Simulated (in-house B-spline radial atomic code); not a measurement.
# Eu⁵⁸⁺: symmetry-violating constants of one valence electron

How strongly does Eu⁵⁸⁺ (core [He] 2s2) respond to a weak charge, an electron EDM and a larger nucleus? Each constant is a sum over states, at Dirac-Hartree-Fock, with RPA, and on Brueckner orbitals.

Program: an in-house B-spline radial atomic code, version 1. Level of theory: Dirac-Hartree-Fock, RPA and Brueckner orbitals, sums over states, B-spline basis. These are calculated values, not measurements, unless marked.

## (1) The atom as given

* element: europium (Z = 63)
* charge: +58
* closed core: [He] 2s2
* nucleus: mass number 153, rms radius 5.112 fm

## (2) The run and its levels

Settings of the run, as the program recorded them:

```ini
basis_form = 2
Z = 63
core_configuration = [He] 2s2
rms_radius = 5.1115
mass_number = 153
speed_of_light = 137.035999084
box_radius = 1.186
lmax = 6
intervals = 54
virtual_cutoff = 7938.0
```

On the command line:

```sh
$ python run_mb.py task.json out
```

Main fields of the result record, rounded:

```text
{
  "status": "converged",
  "levels_used [hartree]": {
    "3s1/2": [-209.8992, -209.9586],
    "4s1/2": [-115.9281, -115.9449],
    "5s1/2": [-73.2355, -73.2428],
    "2p1/2": [-480.2235, -480.186],
    "3p1/2": [-207.2703, -207.2906],
    "4p1/2": [-114.8703, -114.877],
    "2p3/2": [-453.6866, -453.6956],
    "3p3/2": [-199.5636, -199.5809],
    "4p3/2": [-111.6588, -111.6648],
    "3d3/2": [-197.647, -197.8534],
    "4d3/2": [-110.902, -110.9756],
    "5d3/2": [-70.72499, -70.76007],
    "3d5/2": [-195.4866, -195.5331],
    "4d5/2": [-109.9873, -110.0029],
    "5d5/2": [-70.2493, -70.25671]
  },
  "lowest_core_excitation [hartree]": 5.44796
}
```

It took 2.5 s on 1 thread of Arm Neoverse V1, shared host; peak memory 0.16 GiB.

Valence levels (eV):

| state | DHF | Brueckner | shift |
| --- | --- | --- | --- |
| 3s1/2 | -5711.65 | -5713.26 | -1.62 |
| 4s1/2 | -3154.56 | -3155.02 | -0.456 |
| 5s1/2 | -1992.84 | -1993.04 | -0.199 |
| 2p1/2 | -13067.5 | -13066.5 | 1.02 |
| 3p1/2 | -5640.11 | -5640.66 | -0.552 |
| 4p1/2 | -3125.78 | -3125.96 | -0.183 |
| 2p3/2 | -12345.4 | -12345.7 | -0.245 |
| 3p3/2 | -5430.40 | -5430.87 | -0.472 |
| 4p3/2 | -3038.39 | -3038.55 | -0.164 |

## (3) Weak-charge mixing

In the record:

```text
{
  "pnc": [
    ["4s1/2", "3s1/2", 0.01153, 0.012559, 0.012489],
    ["3d3/2", "3s1/2", 0.050386, 0.057105, 0.055954],
    ["3p1/2", "2p1/2", 0.0026907, 0.0086922, 0.0081496],
    ["2p3/2", "2p1/2", 0.013726, 0.032997, 0.031127],
    ["5s1/2", "3s1/2", 0.0054393, 0.0056048, 0.0055856]
  ]
}
```

Size of E1 per unit weak charge (10⁻¹¹ e bohr):

| pair of states | DHF | RPA | Brueckner + RPA |
| --- | --- | --- | --- |
| 4s1/2 – 3s1/2 | 0.01153 | 0.01256 | 0.01249 |
| 3d3/2 – 3s1/2 | 0.05039 | 0.05711 | 0.05595 |
| 3p1/2 – 2p1/2 | 0.002691 | 0.008692 | 0.008150 |
| 2p3/2 – 2p1/2 | 0.01373 | 0.03300 | 0.03113 |
| 5s1/2 – 3s1/2 | 0.005439 | 0.005605 | 0.005586 |

## (4) T-violating constants

The record's fields for this part:

```text
{
  "edm": [
    ["3s1/2", 171.61, 312.42, 307.55, -0.84422, -1.5281, -1.5043],
    ["4s1/2", 338.35, 557.26, 551.6, -1.6699, -2.7332, -2.7055],
    ["2p1/2", -37.907, -427.36, -403.01, 0.18472, 2.079, 1.9605],
    ["3p1/2", -174.1, -316.85, -311.97, 0.85652, 1.5498, 1.526]
  ]
}
```

Enhancement factor of the electron EDM:

| state | DHF | RPA | Brueckner + RPA |
| --- | --- | --- | --- |
| 3s1/2 | 171.6 | 312.4 | 307.6 |
| 4s1/2 | 338.4 | 557.3 | 551.6 |
| 2p1/2 | -37.91 | -427.4 | -403.0 |
| 3p1/2 | -174.1 | -316.9 | -312.0 |

## (5) Response to the nuclear radius

In the record:

```text
{
  "field_shift [state, GHz/fm^2 (three levels)]": [
    ["3s1/2", 2984.5, 2952.0, 2948.9],
    ["4s1/2", 1239.9, 1224.7, 1223.5],
    ["2p1/2", 441.44, 34.279, 34.436],
    ["3p1/2", 151.25, 43.438, 43.46],
    ["2p3/2", 0.018432, -334.52, -334.56],
    ["3p3/2", 0.0066279, -86.797, -86.816],
    ["3d3/2", 2.789e-05, -58.963, -59.224],
    ["4d3/2", 1.6912e-05, -21.22, -21.256],
    ["3d5/2", -6.2265e-07, -54.949, -54.996],
    ["4d5/2", -3.4735e-07, -19.837, -19.843]
  ]
}
```

Field-shift constants (GHz/fm²):

| state | DHF | RPA | Brueckner + RPA |
| --- | --- | --- | --- |
| 3s1/2 | 2984 | 2952 | 2949 |
| 4s1/2 | 1240 | 1225 | 1224 |
| 2p1/2 | 441.4 | 34.28 | 34.44 |
| 3p1/2 | 151.2 | 43.44 | 43.46 |
| 2p3/2 | 0.01843 | -334.5 | -334.6 |
| 3p3/2 | 0.006628 | -86.80 | -86.82 |
| 3d3/2 | 2.789e-05 | -58.96 | -59.22 |
| 4d3/2 | 1.691e-05 | -21.22 | -21.26 |

## (6) Results

| quantity | value |
| --- | --- |
| E1 (4s1/2 – 3s1/2) per unit weak charge | 0.01249 × 10⁻¹¹ e bohr |
| EDM enhancement, 3s1/2 | 307.6 |
| atomic EDM per C_SP and nucleon, 3s1/2 | -1.504 × 10⁻²⁰ e cm |
| field shift, 3s1/2 | 2949 GHz/fm² |

The 4s1/2 – 3s1/2 amplitude changes by +8.9 % from DHF to RPA and by -0.56 % more on Brueckner orbitals. The EDM enhancement of 3s1/2 is 308, so in that state the EDM exceeds the electron's own. It is not the lowest valence state computed (2p1/2). These effects come from s and p1/2 electrons at the nucleus and grow steeply with Z. 2p3/2 has no density at the nucleus, so its DHF field shift is near zero; the RPA value, -335 GHz/fm², comes from the core's response and has the opposite sign to that of the s states. Breit, QED, the neutron skin and higher orders are left out.
